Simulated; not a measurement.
# F5H3SiTi: the cost of one run

The runs use an electronic-structure code, Gaussian basis; PBE0-D4 structure, single points in def2-TZVPPD.

Levels: PBE-D4, revPBE-D4, BLYP-D4, r2SCAN-D4, B97M-V, PBE0-D4, B3LYP-D4, HSE06-D4, wB97X-V, wB97M-V, B2PLYP, Hartree-Fock, MP2, CCSD, CCSD(T). The reference is CCSD(T) extrapolated to the basis limit. For elements past Ar these valence bases correlate outer-core shells poorly and lack relativity, so that limit is rough.

Cores are frozen in the correlated methods. B3LYP uses VWN-RPA correlation. B2PLYP carries no dispersion term here.

### 1 Starting geometry

The pair, from a GFN2-xTB docking trial: 10 atoms, charge 0, spin multiplicity 1.

Atoms are counted from 1 here; the program's logs count them from 0.

Bond lengths: Si1–F2 1.675 Å, Si1–H3 1.462 Å, Si1–H4 1.458 Å, Si1–H5 1.459 Å, F2–Ti7 2.158 Å, F6–Ti7 1.704 Å, Ti7–F8 1.717 Å, Ti7–F9 1.713 Å, Ti7–F10 1.704 Å. Angles: F2–Si1–H3 104.8°, F2–Si1–H4 99.4°, F2–Si1–H5 101.6°, H3–Si1–H4 115.5°, H3–Si1–H5 116.8°, H4–Si1–H5 115.2°, Si1–F2–Ti7 127.0°, F2–Ti7–F6 176.6°, F2–Ti7–F8 79.3°, F2–Ti7–F9 79.6°, F2–Ti7–F10 81.5°, F6–Ti7–F8 98.6°, F6–Ti7–F9 99.1°, F6–Ti7–F10 101.9°, F8–Ti7–F9 116.0°, F8–Ti7–F10 116.9°, F9–Ti7–F10 118.4°.

As a file:

```csv
atom,x (Å),y (Å),z (Å)
Si1,0.17430,-0.14530,-1.83880
F2,-0.69830,0.35830,-0.50010
H3,1.57220,-0.09040,-1.41440
H4,-0.23440,0.88220,-2.78920
H5,-0.38950,-1.47040,-2.07460
F6,0.37790,-0.09670,3.17900
Ti7,-0.14710,0.12400,1.57300
F8,0.17610,-1.45400,0.97720
F9,0.95250,1.34820,1.09570
F10,-1.78370,0.54400,1.79210
```

Atoms 1 to 5 are fragment A (SiH3F), the rest fragment B (TiF4).

### 2 A first relaxation in a small basis

Contents of pre/in.yaml:

```yaml
crystal:
  periodic: [false, false, false]
  atoms:
    - {symbol: Si, position_ang: [0.174300, -0.145300, -1.838800]}
    - {symbol: F, position_ang: [-0.698300, 0.358300, -0.500100]}
    - {symbol: H, position_ang: [1.572200, -0.090400, -1.414400]}
    - {symbol: H, position_ang: [-0.234400, 0.882200, -2.789200]}
    - {symbol: H, position_ang: [-0.389500, -1.470400, -2.074600]}
    - {symbol: F, position_ang: [0.377900, -0.096700, 3.179000]}
    - {symbol: Ti, position_ang: [-0.147100, 0.124000, 1.573000]}
    - {symbol: F, position_ang: [0.176100, -1.454000, 0.977200]}
    - {symbol: F, position_ang: [0.952500, 1.348200, 1.095700]}
    - {symbol: F, position_ang: [-1.783700, 0.544000, 1.792100]}
basis:
  gaussian: {orbitals: def2-SVP}
hamiltonian: {xc: pbe, dispersion: d4}
relax: {f_tol: 0.03, max_steps: 250}
```

Run with:

```sh
dft run in.yaml --threads 2 --pin off --events-out ev --progress --plain --max-ram 22528MiB --backend cpu
```

**Question.** How long does this run take on 2 threads of AMD EPYC 7R13, shared host?

About 53 s.
